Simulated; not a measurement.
# Ta2Ni: one candidate of a structure search, part 2 of 4

Aim: relax a trial structure of Ta2Ni and see where it ends.

DFT PBE, scalar-relativistic, plane waves, PAW. Earlier steps stand in the parts before.

### 3 Rough relaxation on the coarse mesh

input.yaml

```yaml
crystal:
  lattice:
    - [4.57466494, 0.0, 0.0]
    - [0.0, 6.33233097, 0.0]
    - [0.0, 0.0, 3.15397907]
  atoms:
    - { symbol: Ta, position: [0.26487583, 0.08567836, 0.12734129] }
    - { symbol: Ta, position: [0.23512417, 0.91432164, 0.62734129] }
    - { symbol: Ta, position: [0.76487583, 0.91432164, 0.62734129] }
    - { symbol: Ta, position: [0.73512417, 0.08567836, 0.12734129] }
    - { symbol: Ni, position: [0.0, 0.68470694, 0.37882889], spin: 2.0 }
    - { symbol: Ni, position: [0.5, 0.31529306, 0.87882889], spin: 2.0 }
basis:
  ecutwfc: 420
kpoints:
  mp_grid: { grid: [4, 4, 6] }
hamiltonian:
  xc: pbe
scf:
  occupations: { method: gaussian, width: 0.1 }
  lower_state_search: "off"
output:
  forces: true
  stress: true
  eigenvalues: true
  populations: true
magnetization:
  spin_polarized: true
relax:
  adjacent_minimum: "off"
  f_tol: 0.04
  max_steps: 70
  cell: { stress_tol: 0.4 }
```

Command:

```console
$ dft run input.yaml --threads 4 --pin off --max-ram 8192MiB --backend cpu --events-out ev --progress --plain --runs-dir out
```

Standard output:

```text
Warning: RAYON_NUM_THREADS=4 ignored (pool sized by the plan → 4); use --threads N
Engine: dft, x86_64-unknown-linux-gnu
Pseudopotentials: kind: paw
Pseudopotential: Ta, paw, valence charge 13, recommended cutoff 420 eV (normal), Ta.paw
Pseudopotential: Ni, paw, valence charge 18, recommended cutoff 420 eV (normal), Ni.paw
Functional definition: PBE
  parameter kappa = 0.804
  parameter beta = 0.06672455060314922
  exchange = pbe_x(kappa = kappa, mu = beta*pi^2/3)
  correlation = pbe_c(beta = beta)
Crystal: 6 atoms, lattice volume = 91.365 Å³
Basis set: ecut = 420 eV, 1797 PW (Γ), exchange–correlation on 64×90×48 points (8 copies of the dense FFT grid, shifted against one another)
Bands: 56, of which v1, the nominal top of the filled ones, is band 44 counted from 1 (43 counted from 0)
Symmetry: 4 space group operations
Space group: Pmn21 (ITA 31), of the structure as read, at distance tolerance 4.5e-5 Å
Magnetic group: BNS 31.123 (UNI 221), of the structure as read, at distance tolerance 4.5e-5 Å
k-points: 36 of 96 (time reversal used)
Non-local potential: Ta, projectors of the file, l = 0: 3, l = 1: 2, l = 2: 2, l = 3: 1
Non-local potential: Ni, projectors of the file, l = 0: 3, l = 1: 2, l = 2: 3, l = 3: 1
PAW form: soft (Blöchl's): semilocal exchange-correlation on the pseudo side does not see the compensation charge
PAW one-centre angular grid: Ta, 590 points (default); XC on 64 Gauss nodes
PAW one-centre angular grid: Ni, 590 points (default); XC on 64 Gauss nodes
Initial density: superposition of atomic densities (chi_scale 0.1, normalization cell)
Starting moments: Σ|m| = 4 μB on 2 of 6 sites
Initial wavefunctions: pseudopotential atomic-orbital guess
Functional: x = pbe(κ = 0.804, μ = 0.2195149727645171), c = pbe(β = 0.06672455060314922)
SCF iter   1: F=—  HF=-51372.205161 eV  |F-HF|=—  |Δ(HF+E_count)|=         —  Δρ=1.00e-1 (↑1.00e-1 ↓8.29e-2)  dr2=6.02e1  dr2_m=4.35e0  M=1.639 μB ∫|m|=2.003 μB  β_m=0.30  ethr=3.10e-3  ⟨swp⟩=7.4  Hψ=18571  notcnv=0  defer=15
preconditioner: auto → Kerker (q_TF=auto, 2.711 Å⁻¹)  [metal: Δε(μ)=0.006 eV  Ē_g=7.535 eV  σ=0.100 eV  W_gap=0.04  n_scr=32 (ndim 8)  ℏωp=24.6 eV  f_vac=0.009  D(μ)=8.30/eV (n_scr^D=100)]
spin=Collinear: Kerker preconditioning applied to the charge; magnetization (m = ρ↑ − ρ↓) channel mixes plain (no charge-response kernel on spin).
SCF iter   2: F=—  HF=-51368.845316 eV  |F-HF|=—  |Δ(HF+E_count)|=    3.36e0  Δρ=1.43e-1 (↑7.29e-2 ↓1.43e-1)  dr2=2.99e1  dr2_m=8.30e0  M=0.971 μB ∫|m|=1.318 μB  β_m=0.30  ethr=3.10e-3  ⟨swp⟩=3.0  Hψ=6497  notcnv=0  defer=353
SCF iter   3: F=—  HF=-51366.238398 eV  |F-HF|=—  |Δ(HF+E_count)|=    2.61e0  Δρ=1.32e-1 (↑1.32e-1 ↓3.33e-2)  dr2=3.82e1  dr2_m=3.25e0  M=2.060 μB ∫|m|=2.457 μB  β_m=0.30  ethr=3.10e-3  ⟨swp⟩=3.8  Hψ=9421  notcnv=0  defer=354
SCF iter   4: F=—  HF=-51362.881314 eV  |F-HF|=—  |Δ(HF+E_count)|=    3.36e0  Δρ=1.11e-1 (↑1.00e-1 ↓1.11e-1)  dr2=1.36e0  dr2_m=9.10e0  M=0.811 μB ∫|m|=1.292 μB  β_m=0.30  ethr=3.10e-3  ⟨swp⟩=4.0  Hψ=7478  notcnv=0  defer=333
Mixer restart at iter 4: flushing history
spin-set hold released at iteration 4 (the charge has settled, or the pull on large starting moments outlasts its swing): the magnetisation degrees of freedom join the quasi-Newton model from the next iteration; the mixer history was flushed
SCF iter   5: F=—  HF=-51363.267055 eV  |F-HF|=—  |Δ(HF+E_count)|=   3.86e-1  Δρ=8.18e-2 (↑7.97e-2 ↓8.18e-2)  dr2=7.09e-1  dr2_m=5.33e0  M=0.660 μB ∫|m|=1.084 μB  β_m=0.65  ethr=1.54e-3  ⟨swp⟩=2.0  Hψ=5166  notcnv=0  defer=343
SCF iter   6: F=—  HF=-51364.025124 eV  |F-HF|=—  |Δ(HF+E_count)|=   7.58e-1  Δρ=2.80e-2 (↑8.95e-3 ↓2.80e-2)  dr2=8.59e-1  dr2_m=8.07e-2  M=0.082 μB ∫|m|=0.217 μB  β_m=0.54  ethr=8.06e-4  ⟨swp⟩=3.5  Hψ=8544  notcnv=0  defer=343
SCF iter   7: F=—  HF=-51363.958843 eV  |F-HF|=—  |Δ(HF+E_count)|=   6.63e-2  Δρ=1.91e-2 (↑1.91e-2 ↓1.14e-2)  dr2=9.43e-1  dr2_m=1.57e-2  M=0.051 μB ∫|m|=0.152 μB  β_m=0.51  ethr=8.06e-4  ⟨swp⟩=2.6  Hψ=7025  notcnv=0  defer=332
SCF iter   8: F=—  HF=-51363.933829 eV  |F-HF|=—  |Δ(HF+E_count)|=   2.50e-2  Δρ=1.29e-2 (↑1.29e-2 ↓9.40e-3)  dr2=4.53e-1  dr2_m=3.45e-3  M=0.023 μB ∫|m|=0.080 μB  β_m=0.47  ethr=8.06e-4  ⟨swp⟩=1.5  Hψ=3882  notcnv=0  defer=332
SCF iter   9: F=—  HF=-51363.901985 eV  |F-HF|=—  |Δ(HF+E_count)|=   3.18e-2  Δρ=1.78e-3 (↑1.78e-3 ↓1.50e-3)  dr2=2.27e-2  dr2_m=1.38e-4  M=0.003 μB ∫|m|=0.022 μB  β_m=0.73  ethr=5.14e-4  ⟨swp⟩=2.0  Hψ=4554  notcnv=0  defer=332
SCF iter  10: F=—  HF=-51363.900114 eV  |F-HF|=—  |Δ(HF+E_count)|=   1.87e-3  Δρ=4.05e-4 (↑3.97e-4 ↓4.05e-4)  dr2=1.15e-3  dr2_m=4.25e-6  M=0.001 μB ∫|m|=0.003 μB  β_m=0.69  ethr=2.57e-5  ⟨swp⟩=2.0  Hψ=5201  notcnv=0  defer=332
SCF iter  11: F=—  HF=-51363.900289 eV  |F-HF|=—  |Δ(HF+E_count)|=   1.75e-4  Δρ=7.26e-4 (↑5.15e-4 ↓7.26e-4)  dr2=1.28e-3  dr2_m=1.55e-5  M=-0.001 μB ∫|m|=0.005 μB  β_m=0.85  ethr=1.30e-6  ⟨swp⟩=2.1  Hψ=5075  notcnv=0  defer=332
SCF iter  12: F=—  HF=-51363.900303 eV  |F-HF|=—  |Δ(HF+E_count)|=   1.39e-5  Δρ=8.55e-5 (↑8.55e-5 ↓4.65e-5)  dr2=1.10e-5  dr2_m=1.31e-6  M=-0.000 μB ∫|m|=0.002 μB  β_m=0.91  ethr=1.30e-6  ⟨swp⟩=2.0  Hψ=4395  notcnv=0  defer=332
SCF iter  13: F=—  HF=-51363.900235 eV  |F-HF|=—  |Δ(HF+E_count)|=   6.82e-5  Δρ=3.45e-5 (↑3.45e-5 ↓2.10e-5)  dr2=2.38e-6  dr2_m=8.64e-8  M=-0.000 μB ∫|m|=0.001 μB  β_m=0.95  ethr=1.25e-8  ⟨swp⟩=2.1  Hψ=5655  notcnv=0  defer=332
iter 14 did not close the SCF: its close was put off for a magnetic moment that had not settled (scf_convergence_deferred on its scf_iter line)
SCF iter  14: F=-51363.900235 eV  HF=-51363.900235 eV  |F-HF|=2.69e-8  |Δ(HF+E_count)|=   2.01e-7  Δρ=4.31e-6 (↑4.31e-6 ↓3.56e-6)  dr2=4.77e-8  dr2_m=2.75e-9  M=-0.000 μB ∫|m|=0.000 μB  β_m=0.98  ethr=1.14e-10  ⟨swp⟩=13.8  Hψ=23149  notcnv=0
iter 15 did not close the SCF: its close was put off until two iterations running show no level that it waits for move by more than its bar (scf_convergence_deferred on its scf_iter line)
SCF iter  15: F=-51363.900235 eV  HF=-51363.900235 eV  |F-HF|=5.46e-10  |Δ(HF+E_count)|=   3.16e-8  Δρ=1.33e-6 (↑1.33e-6 ↓1.24e-6)  dr2=6.36e-9  dr2_m=2.36e-11  M=-0.000 μB ∫|m|=0.000 μB  β_m=0.99  ethr=5.42e-11  ⟨swp⟩=2.3  Hψ=12374  notcnv=0
SCF iter  16: F=-51363.900235 eV  HF=-51363.900235 eV  |F-HF|=4.37e-11  |Δ(HF+E_count)|=   2.60e-9  Δρ=3.46e-7 (↑3.46e-7 ↓3.33e-7)  dr2=3.44e-10  dr2_m=1.66e-11  M=0.000 μB ∫|m|=0.000 μB  ethr=7.23e-12  ⟨swp⟩=2.0  Hψ=10841  notcnv=0
WARN: the starting moments were not kept: the SCF closed with an absolute magnetisation of 8.8e-6 μB, where they sum to 4 μB in size (2 sites). That is at most 0.1 of that sum. Measured as dr2_m measures the in/out step, that magnetisation stands 7.0e-12 eV from none, at or under the dr2_threshold of 1.0e-7 eV: it is no larger than a step whose dr2_m would equal this threshold. The system may hold no moment; this SCF shows only that its start led to no more than that. To try another start: raise the starting moments (crystal.atoms[].spin, magnetization.per_species, magnetization.initial_magnetization, or on a non-collinear deck that types none of these the spinor_matrix: blocks that start its atoms; where the total moment is fixed, keep their sum and leave initial_magnetization as it is; typed ones take the place of any that the run laid by itself, positive ones on a crystal's lanthanoids without a Hubbard term where scf.initial_density.shell_occupations: [] is typed) or, if the notice of its spin-set hold's release reads "site moments contracting" or "site moments show no strong build", lengthen the hold (scf.mixing.spin_hold: { on: { confirm: 4 } }). Each may lead to a state that holds a moment. A second SCF, from the converged charge density, with the starting moments and any scf.initial_density.shell_occupations laid on it anew, would have followed, and was not run: the deck does not ask for one (magnetization.retry_lost_moments is false, the default). To let it run, set magnetization.retry_lost_moments: true and run the deck again, where that key's refused combinations let it; where memory then withholds it, that run's warning says so.
SCF 1 converged in 16 iterations: F = -51363.900235 eV  dr2 = 3.44e-10
relax step   1: F+E_penalty+E_count = -51363.90023497 eV  Δ(F+E_penalty+E_count) = +0.000e0 eV  max|allowed force component| = 1.947e1 eV/Å  Δτ_max = 0.0000 Å  P = +196.346 GPa  Ω = 91.365 Å³  (16 SCF iters, dr2 threshold 1.00e-7 eV, accepted)
[... from here on, the SCF cycles and remarks between the steps are left out ...]
relax step   2: F+E_penalty+E_count = -51384.94743367 eV  Δ(F+E_penalty+E_count) = -2.105e1 eV  max|allowed force component| = 1.016e1 eV/Å  Δτ_max = 0.1329 Å  P = +90.414 GPa  Ω = 102.522 Å³  energy of the carried Pulay correction = -1.215e-2 eV  (12 SCF iters, dr2 threshold 6.00e-7 eV, accepted)
relax step   3: F+E_penalty+E_count = -51397.08391755 eV  Δ(F+E_penalty+E_count) = -1.214e1 eV  max|allowed force component| = 4.891e0 eV/Å  Δτ_max = 0.1906 Å  P = +35.364 GPa  Ω = 109.369 Å³  energy of the carried Pulay correction = -1.895e-2 eV  (13 SCF iters, dr2 threshold 6.00e-7 eV, accepted)
relax step   4: F+E_penalty+E_count = -51402.01690724 eV  Δ(F+E_penalty+E_count) = -4.933e0 eV  max|allowed force component| = 3.027e0 eV/Å  Δτ_max = 0.1917 Å  P = +11.760 GPa  Ω = 109.982 Å³  energy of the carried Pulay correction = -1.953e-2 eV  (13 SCF iters, dr2 threshold 6.00e-7 eV, accepted)
relax step   5: F+E_penalty+E_count = -51404.30195438 eV  Δ(F+E_penalty+E_count) = -2.285e0 eV  max|allowed force component| = 2.421e0 eV/Å  Δτ_max = 0.1945 Å  P = +4.505 GPa  Ω = 105.864 Å³  energy of the carried Pulay correction = -1.553e-2 eV  (14 SCF iters, dr2 threshold 6.00e-7 eV, accepted)
relax step   6: F+E_penalty+E_count = -51405.52789907 eV  Δ(F+E_penalty+E_count) = -1.226e0 eV  max|allowed force component| = 1.656e0 eV/Å  Δτ_max = 0.1948 Å  P = +4.430 GPa  Ω = 100.759 Å³  energy of the carried Pulay correction = -1.033e-2 eV  (14 SCF iters, dr2 threshold 6.00e-7 eV, accepted)
relax step   7: F+E_penalty+E_count = -51406.15637433 eV  Δ(F+E_penalty+E_count) = -6.285e-1 eV  max|allowed force component| = 2.079e-1 eV/Å  Δτ_max = 0.2000 Å  P = -1.849 GPa  Ω = 101.675 Å³  energy of the carried Pulay correction = -1.128e-2 eV  (13 SCF iters, dr2 threshold 6.00e-7 eV, accepted)
relax step   8: F+E_penalty+E_count = -51406.16273000 eV  Δ(F+E_penalty+E_count) = -6.356e-3 eV  max|allowed force component| = 7.564e-2 eV/Å  Δτ_max = 0.0758 Å  P = +3.605 GPa  Ω = 98.281 Å³  energy of the carried Pulay correction = -7.700e-3 eV  (11 SCF iters, dr2 threshold 6.00e-7 eV, accepted)
relax step   9: F+E_penalty+E_count = -51406.20823306 eV  Δ(F+E_penalty+E_count) = -4.550e-2 eV  max|allowed force component| = 6.424e-2 eV/Å  Δτ_max = 0.0202 Å  P = -1.125 GPa  Ω = 100.917 Å³  energy of the carried Pulay correction = -1.049e-2 eV  (10 SCF iters, dr2 threshold 6.00e-7 eV, accepted)
relax step  10: F+E_penalty+E_count = -51406.21287588 eV  Δ(F+E_penalty+E_count) = -4.643e-3 eV  max|allowed force component| = 1.967e-2 eV/Å  Δτ_max = 0.0094 Å  P = +0.146 GPa  Ω = 100.239 Å³  energy of the carried Pulay correction = -9.781e-3 eV  (8 SCF iters, dr2 threshold 6.00e-7 eV, accepted)
relax step  11: F+E_penalty+E_count = -51406.29454429 eV  Δ(F+E_penalty+E_count) = -8.167e-2 eV  max|allowed force component| = 2.018e-2 eV/Å  Δτ_max = 0.0000 Å  P = +1.205 GPa  Ω = 100.239 Å³  stress off target by 3.06e0 GPa  SCF on the basis re-selected at this cell (its energy is not comparable with the rows above)  (8 SCF iters)
relax step  12: F+E_penalty+E_count = -51406.30606565 eV  Δ(F+E_penalty+E_count) = -1.152e-2 eV  max|allowed force component| = 4.666e-2 eV/Å  Δτ_max = 0.0027 Å  P = +0.008 GPa  Ω = 101.052 Å³  energy of the carried Pulay correction = -2.603e-4 eV  (9 SCF iters, dr2 threshold 6.00e-7 eV, accepted)
relax step  13: F+E_penalty+E_count = -51406.30666033 eV  Δ(F+E_penalty+E_count) = -5.947e-4 eV  max|allowed force component| = 2.470e-2 eV/Å  Δτ_max = 0.0030 Å  P = -0.029 GPa  Ω = 101.133 Å³  energy of the carried Pulay correction = -2.829e-4 eV  (9 SCF iters, dr2 threshold 1.36e-7 eV, accepted)
relax step  14: F+E_penalty+E_count = -51406.30695258 eV  Δ(F+E_penalty+E_count) = -2.922e-4 eV  max|allowed force component| = 2.467e-2 eV/Å  Δτ_max = 0.0000 Å  P = -0.031 GPa  Ω = 101.133 Å³  stress off target by 8.75e-2 GPa  SCF on the basis re-selected at this cell (its energy is not comparable with the rows above)  (5 SCF iters)
basis re-selected at this cell: Δ(F+E_penalty+E_count) = -2.922e-4 eV, ΔP = -0.002 GPa vs the last step (what re-selecting the basis moved, of the pressure what is left beyond the Pulay correction that the steps carried, after the strain that the cell walked since its last selection, with what the two solves' SCF thresholds leave and, on support functions, any second-order correction that the steps lacked; it is no measure of the basis error at this ecutwfc). This SCF's stress stands 8.75e-2 GPa from its target on what of the cell is left free (relax.cell.stress_tol is 4.00e-1 GPa) and its largest allowed force component is 2.47e-2 eV/Å (relax.f_tol is 4.00e-2 eV/Å): within both
SCF converged after 5 iterations
Magnetization: -0.0000 μB (44.0000 up, 44.0000 down)
Absolute magnetization: 0.0000 μB (∫|ρ↑−ρ↓|, with the PAW one-centre terms)
Spin contamination: 0.0000 ħ² per cell (⟨S²⟩ above its minimum at these occupations)
Per-site moments (μB) at R_I (Å): [(-3.5619134586847e-8, 1.083419719962314), (-3.5619134751337255e-8, 1.0834197199623141), (-3.561913487639392e-8, 1.0834197199623141), (-3.56191345519835e-8, 1.083419719962314), (-7.677735979194184e-7, 1.083419719962314), (-7.677735981000713e-7, 1.0834197199623141)]
Free energy (F): -51406.306953 eV
Harris-Foulkes:  -51406.306953 eV  (|F-HF|=6.55e-11)
Internal energy: -51406.281372 eV  (E = F + TS)
E sigma→0 (E₀):  -51406.294162 eV
Entropy (-TS):   -0.025581 eV (-4.263 meV/atom)
Fermi energy:    17.235039 eV
--- Per-component energies (eV) ---
  E_band       = -1106.826498
  E_kinetic    = 2027.149922
  E_local      = -11409.833256  (includes V_loc(G=0)·N_el)
  E_nonlocal   = 1335.174429
  E_hartree    = 4740.443799
  E_xc         = -1040.802610
  E_vxc        = -1031.376904  (∫ρ·V_xc dr)
  E_paw        = -36849.487604  (= ΣΔE_a)
  E_vpaw       = -1508.831936  (= ΣTr[D̂ρ^β])
  E_aug_tail   = 0.001576  (compensation charges beyond the density's cutoff)
  E_ewald      = -10208.927629
  E_smearing   = -0.025581  (= −TS)
  E_closure    = -0.000000  (closes the sum)
  Σ components = -51406.306953   (vs F -51406.306953, Δ=0.00e0)
--- Forces (eV/Å), atoms counted from 1 ---
  atom   1  Ta    -0.02466904     0.00226072     0.00019934
  atom   2  Ta     0.02466904    -0.00226072     0.00019934
  atom   3  Ta    -0.02466904    -0.00226072     0.00019934
  atom   4  Ta     0.02466904     0.00226072     0.00019934
  atom   5  Ni     0.00000000    -0.00368103    -0.00039872
  atom   6  Ni    -0.00000000     0.00368103    -0.00039872
  max |Σ_I F_I| component: 7.43e-8 eV/Å
--- Stress (GPa, compression-positive) ---
       -0.020964      -0.000000       0.000000
       -0.000000      -0.087496      -0.000000
        0.000000      -0.000000       0.015527
  P = ⅓ Tr σ = -0.0310 GPa (-0.310 kbar)
--- Band table (eV; the first three rows and the last of 72) ---
  k-point 0 ↑: bands = ["-85.8618", "-85.8611", "-50.3323", "-50.2836", "-50.2640", "-50.2152", "-46.4221", "-46.4219", "-46.2241", "-46.2222", "-46.1241", "-46.1132", "-17.4177", "-17.3142", "-17.2063", "-17.0738", "-16.6090", "-16.5163", "-16.3986", "-16.3381", "-16.3376", "-16.2490", "-16.2216", "-16.1362", "9.1868", "12.0413", "12.6938", "12.9983", "13.0330", "14.0350", "14.1108", "14.3935", "15.1109", "15.1596", "15.1769", "15.3188", "15.5512", "15.7261", "15.7618", "15.8106", "15.9827", "16.3490", "16.4125", "16.9886", "17.0662", "17.2654", "18.5697", "19.4662", "19.5118", "19.5731", "19.5756", "20.3954", "20.4881", "21.7731", "22.1018", "22.2717"]
[... 3 lines left out ...]
--- Relaxed structure (12 steps of the walk, 12 accepted, 2 SCFs on fresh bases) ---
  F+E_penalty+E_count = -51406.30695258 eV   max|allowed force component| = 2.467e-2 eV/Å   (the final SCF, on the basis selected at the relaxed cell)
  cell:  # Å, volume = 101.1333 Å³
    - [5.589882434672669, 0.0, 0.0]
    - [0.0, 6.578032141585434, 0.0]
    - [0.0, 0.0, 2.75039884171206]
  atoms:
    - { symbol: Ta, position: [0.25210466986996954, 0.19110888353939393, 0.21114184164150282] }
    - { symbol: Ta, position: [0.2478953301300304, 0.8088911164606062, 0.7111418416415028] }
    - { symbol: Ta, position: [0.7521046698699696, 0.8088911164606062, 0.7111418416415028] }
    - { symbol: Ta, position: [0.7478953301300305, 0.19110888353939393, 0.21114184164150282] }
    - { symbol: Ni, position: [-1.8594128093040826e-34, 0.5280479328051759, 0.2112277867169945] }
    - { symbol: Ni, position: [0.5, 0.47195206719482424, 0.7112277867169946] }
--- Löwdin populations: 6 sites ---
  site symbol       q [e]    m [muB]
     0     Ta     12.9703    -0.0000
     1     Ta     12.9703    -0.0000
     2     Ta     12.9703    -0.0000
     3     Ta     12.9703    -0.0000
     4     Ni     17.7018    -0.0000
     5     Ni     17.7018    -0.0000
  spilling = 0.008126 (of n_electrons = 88.000000)
```

It took 2.1 min on 4 threads of Intel Xeon Platinum 8488C (Sapphire Rapids), shared host; peak memory 0.72 GiB.

Relaxation path:

```
step  E - E(step 1) (eV/cell)  largest force component (eV/Å)  pressure (GPa)  volume (Å³)
   1                   0.0000                         19.4741          196.35        91.37
   2                 -21.0472                         10.1567           90.41       102.52
   3                 -33.1837                          4.8905           35.36       109.37
   4                 -38.1167                          3.0267           11.76       109.98
   5                 -40.4017                          2.4207            4.51       105.86
   6                 -41.6277                          1.6562            4.43       100.76
   7                 -42.2561                          0.2079           -1.85       101.68
   8                 -42.2625                          0.0756            3.60        98.28
   9                 -42.3080                          0.0642           -1.12       100.92
  10                 -42.3126                          0.0197            0.15       100.24
  11                 -42.3943                          0.0202            1.21       100.24
  12                 -42.4058                          0.0467            0.01       101.05
  13                 -42.4064                          0.0247           -0.03       101.13
  14                 -42.4067                          0.0247           -0.03       101.13
```

Step 1 is the start. Steps 11, 14 each repeat the geometry before them on a plane-wave basis chosen anew, so the energy can jump there without any move.

|  | before | after | change |
| --- | --- | --- | --- |
| a (Å) | 4.575 | 5.590 | +22.2 % |
| b (Å) | 6.332 | 6.578 | +3.9 % |
| c (Å) | 3.154 | 2.750 | -12.8 % |
| volume (Å³/atom) | 15.23 | 16.86 | +10.7 % |
| shortest distance (Å) | 1.919 | 2.626 | +36.9 % |
| space group (0.01 Å) | Pmn2_1 | Pmmn | changed |

Per atom:

| atom | Löwdin electrons |
| --- | --- |
| Ta1 | 12.97 |
| Ta2 | 12.97 |
| Ta3 | 12.97 |
| Ta4 | 12.97 |
| Ni5 | 17.70 |
| Ni6 | 17.70 |

The Löwdin counts miss 0.72 of the 88 electrons, which the atomic orbitals do not span, so they are no charges.

[end of part 2 of 4]
